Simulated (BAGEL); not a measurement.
# CH3BCl2 (BCl2Me): HF/STO-3G (density fitting with qzvpp-jkfit)

What is the vertical singlet–triplet gap of CH3BCl2 (BCl2Me) at HF/STO-3G (density fitting with qzvpp-jkfit)? 

The calculation is run with BAGEL 1.2.2.

2 further runs of the same task are left out: 2 set aside as unsound or not needed.

## 1. The structure to begin with

CH3BCl2 has 7 atoms, charge 0, and is taken as a singlet. SMILES: `CB(Cl)Cl`. The coordinates come from a GFN2-xTB relaxation.

Bond lengths: B1–Cl2 1.720 Å, B1–Cl3 1.718 Å, B1–C4 1.581 Å, C4–H5 1.090 Å, C4–H6 1.087 Å, C4–H7 1.087 Å. Angles: Cl2–B1–Cl3 118.1°, Cl2–B1–C4 120.8°, Cl3–B1–C4 121.1°, B1–C4–H5 110.0°, B1–C4–H6 112.7°, B1–C4–H7 112.3°, H5–C4–H6 106.7°, H5–C4–H7 106.3°, H6–C4–H7 108.5°.

## 2. The energy at HF/STO-3G (density fitting with qzvpp-jkfit)

job.json

```json
{ "bagel": [

{
  "title": "molecule",
  "basis": "sto-3g",
  "df_basis": "qzvpp-jkfit",
  "angstrom": "true",
  "geometry": [
    { "atom": "B", "xyz": [       0.407670,       0.714760,       0.010450 ] },
    { "atom": "Cl", "xyz": [       2.127200,       0.742520,       0.021440 ] },
    { "atom": "Cl", "xyz": [      -0.425000,       2.216380,      -0.044730 ] },
    { "atom": "C", "xyz": [      -0.380800,      -0.655270,       0.017870 ] },
    { "atom": "H", "xyz": [      -0.469810,      -1.039470,      -0.998600 ] },
    { "atom": "H", "xyz": [      -1.392140,      -0.555210,       0.403330 ] },
    { "atom": "H", "xyz": [       0.132870,      -1.423710,       0.590240 ] }
  ]
},

{
  "title": "hf"
},

{
  "title": "print",
  "file": "orbitals.molden",
  "orbitals": "true"
}

]}
```

Command:

```bash
BAGEL_NUM_THREADS=1 BAGEL job.json > job.out
```

Output:

```text
* using 1 threads per process

  ===============================================================
  ===============================================================

  *** Geometry ***

  { "atom" : "B", "xyz" : [      0.770385,      1.350701,      0.019748 ] },
  { "atom" : "Cl", "xyz" : [      4.019825,      1.403159,      0.040516 ] },
  { "atom" : "Cl", "xyz" : [     -0.803134,      4.188351,     -0.084527 ] },
  { "atom" : "C", "xyz" : [     -0.719608,     -1.238281,      0.033769 ] },
  { "atom" : "H", "xyz" : [     -0.887812,     -1.964314,     -1.887081 ] },
  { "atom" : "H", "xyz" : [     -2.630763,     -1.049195,      0.762183 ] },
  { "atom" : "H", "xyz" : [      0.251088,     -2.690422,      1.115392 ] },

  Number of auxiliary basis functions:      460

  Since a DF basis is specified, we compute 2- and 3-index integrals:
    o Being stored without compression. Storage requirement is 0.004 GB

  Number of basis functions:       31
  Number of electrons      :       48

    * METHOD: MOLECULE                             0.24

  *** RHF ***

  === Nuclear Repulsion ===
   181.2649745021

      * DIIS with orbital gradients will be used.

  === RHF iteration (sto-3g) ===
      0       -972.69096130          0.01420320           0.03
      1       -972.77209574          0.00414409           0.03
      2       -972.77819912          0.00075775           0.03
      3       -972.77855156          0.00006112           0.03
      4       -972.77855413          0.00001731           0.03
      5       -972.77855436          0.00000422           0.03
      6       -972.77855437          0.00000100           0.03
      7       -972.77855437          0.00000019           0.03
      8       -972.77855437          0.00000004           0.03
      9       -972.77855437          0.00000001           0.03
     10       -972.77855437          0.00000000           0.03
    * SCF iteration converged.

    * Permanent dipole moment:
           (    0.377720,     0.658535,     0.005675) a.u.

    * METHOD: HF                                   0.43

    * METHOD: PRINT                                0.01

  ===============================================================
```

Wall time 0.82 s (1 thread of Arm Neoverse N1, shared host); peak memory 0.083 GiB.

## 3. The triplet at the same level

input.json

```json
{ "bagel": [

{
  "title": "molecule",
  "basis": "sto-3g",
  "df_basis": "qzvpp-jkfit",
  "angstrom": true,
  "geometry": [
    { "atom": "B", "xyz": [    0.407670,    0.714760,    0.010450 ] },
    { "atom": "Cl", "xyz": [    2.127200,    0.742520,    0.021440 ] },
    { "atom": "Cl", "xyz": [   -0.425000,    2.216380,   -0.044730 ] },
    { "atom": "C", "xyz": [   -0.380800,   -0.655270,    0.017870 ] },
    { "atom": "H", "xyz": [   -0.469810,   -1.039470,   -0.998600 ] },
    { "atom": "H", "xyz": [   -1.392140,   -0.555210,    0.403330 ] },
    { "atom": "H", "xyz": [    0.132870,   -1.423710,    0.590240 ] }
  ]
},
{
  "title": "uhf",
  "charge": 0,
  "nopen": 2
},
{
  "title": "print",
  "file": "orbitals.molden",
  "orbitals": true
}

]}
```

Command:

```bash
BAGEL_NUM_THREADS=1 BAGEL input.json > input.out
```

Output:

```text
* using 1 threads per process

  ===============================================================
  ===============================================================

  *** Geometry ***

  { "atom" : "B", "xyz" : [      0.770385,      1.350701,      0.019748 ] },
  { "atom" : "Cl", "xyz" : [      4.019825,      1.403159,      0.040516 ] },
  { "atom" : "Cl", "xyz" : [     -0.803134,      4.188351,     -0.084527 ] },
  { "atom" : "C", "xyz" : [     -0.719608,     -1.238281,      0.033769 ] },
  { "atom" : "H", "xyz" : [     -0.887812,     -1.964314,     -1.887081 ] },
  { "atom" : "H", "xyz" : [     -2.630763,     -1.049195,      0.762183 ] },
  { "atom" : "H", "xyz" : [      0.251088,     -2.690422,      1.115392 ] },

  Number of auxiliary basis functions:      460

  Since a DF basis is specified, we compute 2- and 3-index integrals:
    o Being stored without compression. Storage requirement is 0.004 GB

  Number of basis functions:       31
  Number of electrons      :       48

    * METHOD: MOLECULE                             0.24

  *** Open-shell HF ***

  === Nuclear Repulsion ===
   181.2649745021

      * DIIS with orbital gradients will be used.

  === UHF iteration (sto-3g) ===
      0       -972.45654010          0.02146739           0.06
      1       -972.51312251          0.00784107           0.06
      2       -972.51917015          0.00233538           0.06
      3       -972.52005127          0.00087132           0.06
      4       -972.52035124          0.00035588           0.06
      5       -972.52046311          0.00021244           0.06
      6       -972.52050704          0.00008717           0.06
      7       -972.52051559          0.00002900           0.06
      8       -972.52051724          0.00001345           0.06
      9       -972.52051778          0.00000429           0.06
     10       -972.52051782          0.00000347           0.06
     11       -972.52051785          0.00000301           0.06
     12       -972.52051787          0.00000240           0.06
     13       -972.52051789          0.00000176           0.06
     14       -972.52051791          0.00000123           0.06
     15       -972.52051791          0.00000093           0.06
     16       -972.52051791          0.00000054           0.06
     17       -972.52051791          0.00000028           0.06
     18       -972.52051791          0.00000018           0.06
     19       -972.52051791          0.00000013           0.06
     20       -972.52051791          0.00000009           0.06
     21       -972.52051791          0.00000007           0.06
     22       -972.52051791          0.00000005           0.06
     23       -972.52051791          0.00000003           0.06
     24       -972.52051791          0.00000002           0.06
     25       -972.52051791          0.00000001           0.06
    * SCF iteration converged.

    * S^2 (UHF) is 2.0081

    * Permanent dipole moment:
           (    0.643613,     1.073514,    -0.008705) a.u.

    * METHOD: UHF                                  1.65

    * METHOD: PRINT                                0.01

  ===============================================================
```

Wall time 2.1 s (1 thread of Arm Neoverse N1, shared host); peak memory 0.083 GiB.

## 4. Summary of results

Level: HF/STO-3G (density fitting with qzvpp-jkfit).

| quantity | value |
| --- | --- |
| singlet: total energy | -972.77855 Eh |
| singlet: dipole moment | 1.93 D |
| singlet: HOMO energy | -11.02 eV |
| singlet: LUMO energy | 5.42 eV |
| singlet: HOMO–LUMO gap | 16.43 eV |
| triplet: total energy | -972.52052 Eh |
| triplet: dipole moment | 3.18 D |
| triplet: ⟨S²⟩ | 2.008 |
| vertical energy of the triplet above the singlet | 7.022 eV |

**Reading.** At this shape the triplet lies 7.02 eV (677 kJ/mol) above the singlet. In a minimal basis such a difference can be off by several eV, whatever the method.
